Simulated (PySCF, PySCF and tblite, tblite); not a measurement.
# C₆H₅NS: a path driven as rotation about a bond, and NMR exchange, part 2 of 2

PySCF and tblite. Atoms count from 0. Earlier steps stand in the parts before.

### Step 7. Shieldings, start: PBE0/pcSseg-1

Job settings and geometry (Å):

```
{"job": {"kind": "nmr", "xc": "PBE0", "basis": "pcSseg-1", "pop": false}, "charge": 0, "multiplicity": 1}
C      3.503838    -0.259296     1.691661
C      2.512454    -0.379007     1.018535
C      1.386754    -0.500616     0.267174
C      0.396480    -0.629441    -0.412722
C     -0.811927    -0.729146    -1.192511
C     -1.843307     0.328718    -0.869958
N     -1.538512     1.217566     0.081515
S     -3.274265     0.367960    -1.665029
H      4.370834    -0.162603     2.272642
H     -1.273241    -1.710595    -1.038104
H     -0.572837    -0.655870    -2.258914
H     -2.208636     1.931538     0.314420
H     -0.652022     1.181276     0.561763
```

The log of the run:

```text
coarse grid: 12304 points
cycle   1  E = -683.8104967797  dE =  1.398e+00  |g| = 4.779e-01  |ddm| = 3.941e+00
cycle   2  E = -683.6942987964  dE =  1.162e-01  |g| = 8.107e-01  |ddm| = 1.877e+00
cycle   3  E = -683.8698722011  dE = -1.756e-01  |g| = 2.039e-01  |ddm| = 1.329e+00
cycle   4  E = -683.8796198455  dE = -9.748e-03  |g| = 6.461e-02  |ddm| = 2.525e-01
cycle   5  E = -683.8803824073  dE = -7.626e-04  |g| = 3.320e-02  |ddm| = 6.897e-02
cycle   6  E = -683.8806627917  dE = -2.804e-04  |g| = 7.660e-03  |ddm| = 3.390e-02
cycle   7  E = -683.8806763663  dE = -1.357e-05  |g| = 2.650e-03  |ddm| = 8.120e-03
cycle   8  E = -683.8806778616  dE = -1.495e-06  |g| = 6.630e-04  |ddm| = 2.497e-03
final grid: 116848 points
cycle   9  E = -683.9304632697  dE = -2.231e-05  |g| = 9.426e-03  |ddm| = 1.015e-01
cycle  10  E = -683.9304057747  dE =  5.749e-05  |g| = 1.728e-02  |ddm| = 3.078e-02
cycle  11  E = -683.9304845968  dE = -7.882e-05  |g| = 2.069e-03  |ddm| = 2.299e-02
cycle  12  E = -683.9304856571  dE = -1.060e-06  |g| = 7.415e-04  |ddm| = 2.500e-03
cycle  13  E = -683.9304858057  dE = -1.486e-07  |g| = 1.932e-04  |ddm| = 7.793e-04
cycle  14  E = -683.9304858147  dE = -9.039e-09  |g| = 4.777e-05  |ddm| = 1.817e-04
cycle  15  E = -683.9304858152  dE = -5.227e-10  |g| = 1.699e-05  |ddm| = 7.052e-05
converged SCF energy = -683.9304858152

GIAO shielding tensors (ppm)
atom      isotropic    diamagn.    paramagn.     s11        s22        s33       span
  0 C      110.629     262.196    -151.567     32.527     37.031    262.328    229.801
  1 C      114.214     248.105    -133.891     25.141     26.198    291.304    266.163
  2 C      106.411     245.787    -139.377     30.983     38.334    249.916    218.933
  3 C      112.597     260.511    -147.914     16.983     18.464    302.344    285.360
  4 C      151.449     254.342    -102.893    131.110    140.585    182.653     51.543
  5 C      -16.219     251.890    -268.109   -172.091     -7.836    131.269    303.361
  6 N      111.265     322.667    -211.402    -11.512    150.137    195.172    206.684
  7 S      184.136    1054.316    -870.180   -154.527     92.775    614.160    768.687
  8 H       30.200      33.955      -3.756     24.896     24.995     40.708     15.812
  9 H       27.841      28.428      -0.588     22.165     29.288     32.068      9.903
 10 H       27.840      28.243      -0.403     22.155     29.298     32.067      9.912
 11 H       24.929      30.164      -5.235     21.241     22.400     31.146      9.905
 12 H       24.526      32.790      -8.265     18.284     25.574     29.719     11.435
```

It took 58 s on 1 thread of Intel Xeon at 2.50GHz, shared host; peak memory 0.75 GiB.

This run: HOMO -6.29 eV, LUMO -1.13 eV; dipole 3.89 D.

### Step 8. Shieldings, saddle of leg 1: PBE0/pcSseg-1

Job settings and geometry (Å):

```
{"job": {"kind": "nmr", "xc": "PBE0", "basis": "pcSseg-1", "pop": false}, "charge": 0, "multiplicity": 1}
C      3.732312    -0.270118     1.489251
C      2.662919    -0.408026     0.952895
C      1.455842    -0.552804     0.346438
C      0.390098    -0.727258    -0.192171
C     -0.892000    -0.849355    -0.852725
C     -1.540418     0.507150    -0.849197
N     -2.001443     0.910876     0.419686
S     -1.650382     1.409536    -2.198020
H      4.663323    -0.152623     1.956251
H     -1.517019    -1.551130    -0.292215
H     -0.751711    -1.202641    -1.876782
H     -2.998754     1.108840     0.389670
H     -1.552767     1.777554     0.706918
```

The log of the run:

```text
coarse grid: 12304 points
cycle   1  E = -683.7708863926  dE =  1.348e+00  |g| = 5.190e-01  |ddm| = 3.892e+00
cycle   2  E = -683.6574804433  dE =  1.134e-01  |g| = 8.561e-01  |ddm| = 1.315e+00
cycle   3  E = -683.8287611055  dE = -1.713e-01  |g| = 2.337e-01  |ddm| = 9.400e-01
cycle   4  E = -683.8417764024  dE = -1.302e-02  |g| = 7.620e-02  |ddm| = 2.910e-01
cycle   5  E = -683.8429908848  dE = -1.214e-03  |g| = 3.250e-02  |ddm| = 7.672e-02
cycle   6  E = -683.8432493417  dE = -2.585e-04  |g| = 9.650e-03  |ddm| = 3.397e-02
cycle   7  E = -683.8432726167  dE = -2.328e-05  |g| = 2.061e-03  |ddm| = 1.023e-02
cycle   8  E = -683.8432732650  dE = -6.482e-07  |g| = 1.225e-03  |ddm| = 2.624e-03
final grid: 116848 points
cycle   9  E = -683.8930506172  dE = -1.467e-05  |g| = 1.086e-02  |ddm| = 9.228e-02
cycle  10  E = -683.8929538169  dE =  9.680e-05  |g| = 2.167e-02  |ddm| = 3.306e-02
cycle  11  E = -683.8930788877  dE = -1.251e-04  |g| = 3.008e-03  |ddm| = 2.380e-02
cycle  12  E = -683.8930811126  dE = -2.225e-06  |g| = 8.184e-04  |ddm| = 2.817e-03
cycle  13  E = -683.8930812814  dE = -1.688e-07  |g| = 2.106e-04  |ddm| = 8.360e-04
cycle  14  E = -683.8930812915  dE = -1.012e-08  |g| = 6.233e-05  |ddm| = 2.117e-04
cycle  15  E = -683.8930812922  dE = -7.499e-10  |g| = 2.636e-05  |ddm| = 7.188e-05
converged SCF energy = -683.8930812922

GIAO shielding tensors (ppm)
atom      isotropic    diamagn.    paramagn.     s11        s22        s33       span
  0 C      112.575     262.727    -150.151     35.416     38.519    263.792    228.376
  1 C      112.933     248.331    -135.399     23.895     24.096    290.807    266.912
  2 C      108.560     245.266    -136.706     32.537     39.505    253.637    221.100
  3 C      109.313     264.366    -155.053     10.668     19.822    297.449    286.781
  4 C      136.860     248.606    -111.746    119.481    122.163    168.937     49.456
  5 C      -78.411     253.059    -331.471   -284.597    -58.846    108.209    392.805
  6 N      164.321     316.171    -151.849     94.299    177.413    221.252    126.954
  7 S     -517.716    1055.681   -1573.398  -1540.116   -529.600    516.567   2056.683
  8 H       30.342      34.004      -3.663     25.054     25.075     40.896     15.843
  9 H       27.717      27.883      -0.167     25.628     26.320     31.202      5.575
 10 H       27.320      28.822      -1.502     23.949     27.029     30.982      7.033
 11 H       28.942      28.573       0.369     24.984     25.560     36.281     11.297
 12 H       28.482      30.500      -2.018     24.322     26.443     34.680     10.358
```

Run time: 49 s. Hardware: 1 thread of Intel Xeon at 2.50GHz, shared host; peak memory 0.83 GiB.

Key values: HOMO -6.69 eV, LUMO -2.52 eV; dipole 1.43 D.

### Step 9. Single-point energy: PBE0/pcSseg-1

Job settings and geometry (Å):

```
{"job": {"kind": "sp", "xc": "PBE0", "basis": "pcSseg-1", "pop": false}, "charge": 0, "multiplicity": 1}
C      3.508123    -0.372700     1.793238
C      2.516898    -0.485350     1.118849
C      1.388828    -0.597737     0.369636
C      0.403408    -0.728074    -0.316084
C     -0.816939    -0.794058    -1.081305
C     -1.776569     0.342006    -0.777012
N     -1.636481     1.067519     0.418131
S     -2.972031     0.697434    -1.809623
H      4.375403    -0.281164     2.374625
H     -1.334854    -1.735791    -0.857081
H     -0.597036    -0.799225    -2.152881
H     -0.721493     1.510959     0.465899
H     -1.708594     0.457264     1.228935
```

The log of the run:

```text
coarse grid: 12304 points
cycle   1  E = -683.7615991220  dE =  1.361e+00  |g| = 5.387e-01  |ddm| = 3.970e+00
cycle   2  E = -683.6234383560  dE =  1.382e-01  |g| = 9.204e-01  |ddm| = 1.851e+00
cycle   3  E = -683.8259263655  dE = -2.025e-01  |g| = 2.287e-01  |ddm| = 1.255e+00
cycle   4  E = -683.8384783532  dE = -1.255e-02  |g| = 7.746e-02  |ddm| = 3.374e-01
cycle   5  E = -683.8397446699  dE = -1.266e-03  |g| = 3.258e-02  |ddm| = 8.361e-02
cycle   6  E = -683.8400006688  dE = -2.560e-04  |g| = 1.017e-02  |ddm| = 3.783e-02
cycle   7  E = -683.8400266640  dE = -2.600e-05  |g| = 1.987e-03  |ddm| = 1.312e-02
cycle   8  E = -683.8400273212  dE = -6.572e-07  |g| = 1.039e-03  |ddm| = 2.630e-03
final grid: 116848 points
cycle   9  E = -683.8899610315  dE = -1.738e-05  |g| = 1.027e-02  |ddm| = 9.681e-02
cycle  10  E = -683.8898792711  dE =  8.176e-05  |g| = 2.002e-02  |ddm| = 3.504e-02
cycle  11  E = -683.8899863953  dE = -1.071e-04  |g| = 2.823e-03  |ddm| = 2.530e-02
cycle  12  E = -683.8899883225  dE = -1.927e-06  |g| = 7.712e-04  |ddm| = 3.027e-03
cycle  13  E = -683.8899884722  dE = -1.497e-07  |g| = 2.179e-04  |ddm| = 8.306e-04
cycle  14  E = -683.8899884836  dE = -1.146e-08  |g| = 5.783e-05  |ddm| = 2.276e-04
cycle  15  E = -683.8899884843  dE = -6.835e-10  |g| = 2.224e-05  |ddm| = 8.411e-05
converged SCF energy = -683.8899884843
```

Run time: 25 s. Hardware: 1 thread of Intel Xeon at 2.50GHz, shared host; peak memory 0.61 GiB.

This run: HOMO -6.63 eV, LUMO -2.35 eV; dipole 2.90 D.

### Step 10. Barriers, rates and exchange

Job settings and geometry (Å):

```
{"job": {"smiles": "C#CC#CCC(N)=S", "charge": 0, "mult": 1, "motion": "rotation", "what": "amide", "atoms": [5, 6], "drives": [{"terms": [["t", [4, 5, 6, 11], 0.25], ["t", [4, 5, 6, 12], 0.25], ["t", [7, 5, 6, 11], 0.25], ["t", [7, 5, 6, 12], 0.25]], "by": 180, "n": 12}], "flip": [5, 6], "study": "path", "level": {"kind": "nmr", "xc": "PBE0", "basis": "pcSseg-1"}, "fields": [200, 250, 800], "first": 0, "seed": 330, "kind": "path"}, "charge": 0, "multiplicity": 1}
C      3.503838    -0.259296     1.691661
C      2.512454    -0.379007     1.018535
C      1.386754    -0.500616     0.267174
C      0.396480    -0.629441    -0.412722
C     -0.811927    -0.729146    -1.192511
C     -1.843307     0.328718    -0.869958
N     -1.538512     1.217566     0.081515
S     -3.274265     0.367960    -1.665029
H      4.370834    -0.162603     2.272642
H     -1.273241    -1.710595    -1.038104
H     -0.572837    -0.655870    -2.258914
H     -2.208636     1.931538     0.314420
H     -0.652022     1.181276     0.561763
```

The log of the run:

```text
stationary points (kcal/mol above the start)
  n  kind          group   xTB      DFT    lowest mode
  0  minimum      Cs       0.00     0.00      12.0
  1  saddle       C1      17.38    23.50    -505.6
  2  saddle       C1      19.15    25.34    -497.9
  3  minimum      Cs       0.00     0.00      12.4

GFN2-xTB energies: T/K, barrier G, reaction G (kcal/mol), k forward, k back (1/s)
 150.00    17.06     0.01   1.75e-12   1.78e-12
 200.00    17.10     0.01   3.54e-06    3.6e-06
 250.00    17.16     0.01      0.022     0.0224
 298.15    17.24     0.01        6.3       6.41
 350.00    17.35     0.01        493        502
 400.00    17.47     0.01   1.14e+04   1.16e+04
 500.00    17.75     0.02   9.38e+05   9.54e+05

PBE0/pcSseg-1 + D3(BJ) energies: T/K, barrier G, reaction G (kcal/mol), k forward, k back (1/s)
 150.00    23.18     0.00   2.14e-21   2.18e-21
 200.00    23.22     0.01   7.29e-13   7.41e-13
 250.00    23.28     0.01   9.82e-08   9.98e-08
 298.15    23.36     0.01   0.000205   0.000208
 350.00    23.46     0.01     0.0738     0.0751
 400.00    23.58     0.01       5.12       5.21
 500.00    23.86     0.02   1.96e+03   1.99e+03
```

Barriers by level (kcal/mol; entropies in cal/(mol K)). Zero-point and thermal terms come from xTB in every row. ΔG‡ leaves symmetry out; the rate counts equivalent paths (a factor of 4) and all 2 saddles; effective ΔG‡, where given, is the barrier that would give that rate by Eyring's equation alone:

| level | ΔE‡ | with zero-point | ΔH‡ | ΔS‡ | ΔG‡ (298 K) | ΔE of reaction | k at 298 K (1/s) | effective ΔG‡ |
| --- | --- | --- | --- | --- | --- | --- | --- | --- |
| GFN2-xTB | 17.38 | 17.03 | 16.71 | -1.8 | 17.24 | 0.00 | 6.3 | 16.36 |
| PBE0/pcSseg-1 + D3(BJ) | 23.50 | 23.15 | 22.83 | -1.8 | 23.36 | 0.00 | 0.0002 | 22.49 |

Sites that the driver pairs across this motion, and where their lines would merge (no couplings; faster rotations or exchange between molecules can average them sooner):

| nucleus | sites: shielding (ppm) | proton frequency (MHz) | spread (Hz) | coalescence (K) | lines at 298 K |
| --- | --- | --- | --- | --- | --- |
| ¹H | H11: 24.93; H12: 24.53 | 200 | 81 | 454 | 2 |
| ¹H | H11: 24.93; H12: 24.53 | 250 | 101 | 458 | 2 |
| ¹H | H11: 24.93; H12: 24.53 | 800 | 323 | 480 | 2 |

### Step 11. Results

This closing draws on all 2 parts.

| quantity | value |
| --- | --- |
| barrier (PBE0/pcSseg-1 + D3(BJ)) | ΔE‡ 23.5, ΔG‡(298 K) 23.4 kcal/mol |
| barrier (GFN2-xTB) | ΔE‡ 17.4 kcal/mol |
| rate at 298 K | 0.0002 s⁻¹ |
| end of the path | the start, renumbered or mirrored |
| coalescence of ¹H H11 | 480 K at 800 MHz |

DFT puts the top 23.5 kcal/mol above the start (xTB: 17.4); the rate from the DFT barrier is 0.0002 s⁻¹ at 298 K. An error of 1.4 kcal/mol changes that rate tenfold. The ¹H lines of H11 and its partners, 323 Hz apart at 800 MHz, merge at 480 K, so by this path alone the exchange at 298 K is slow for them; other paths were not followed.
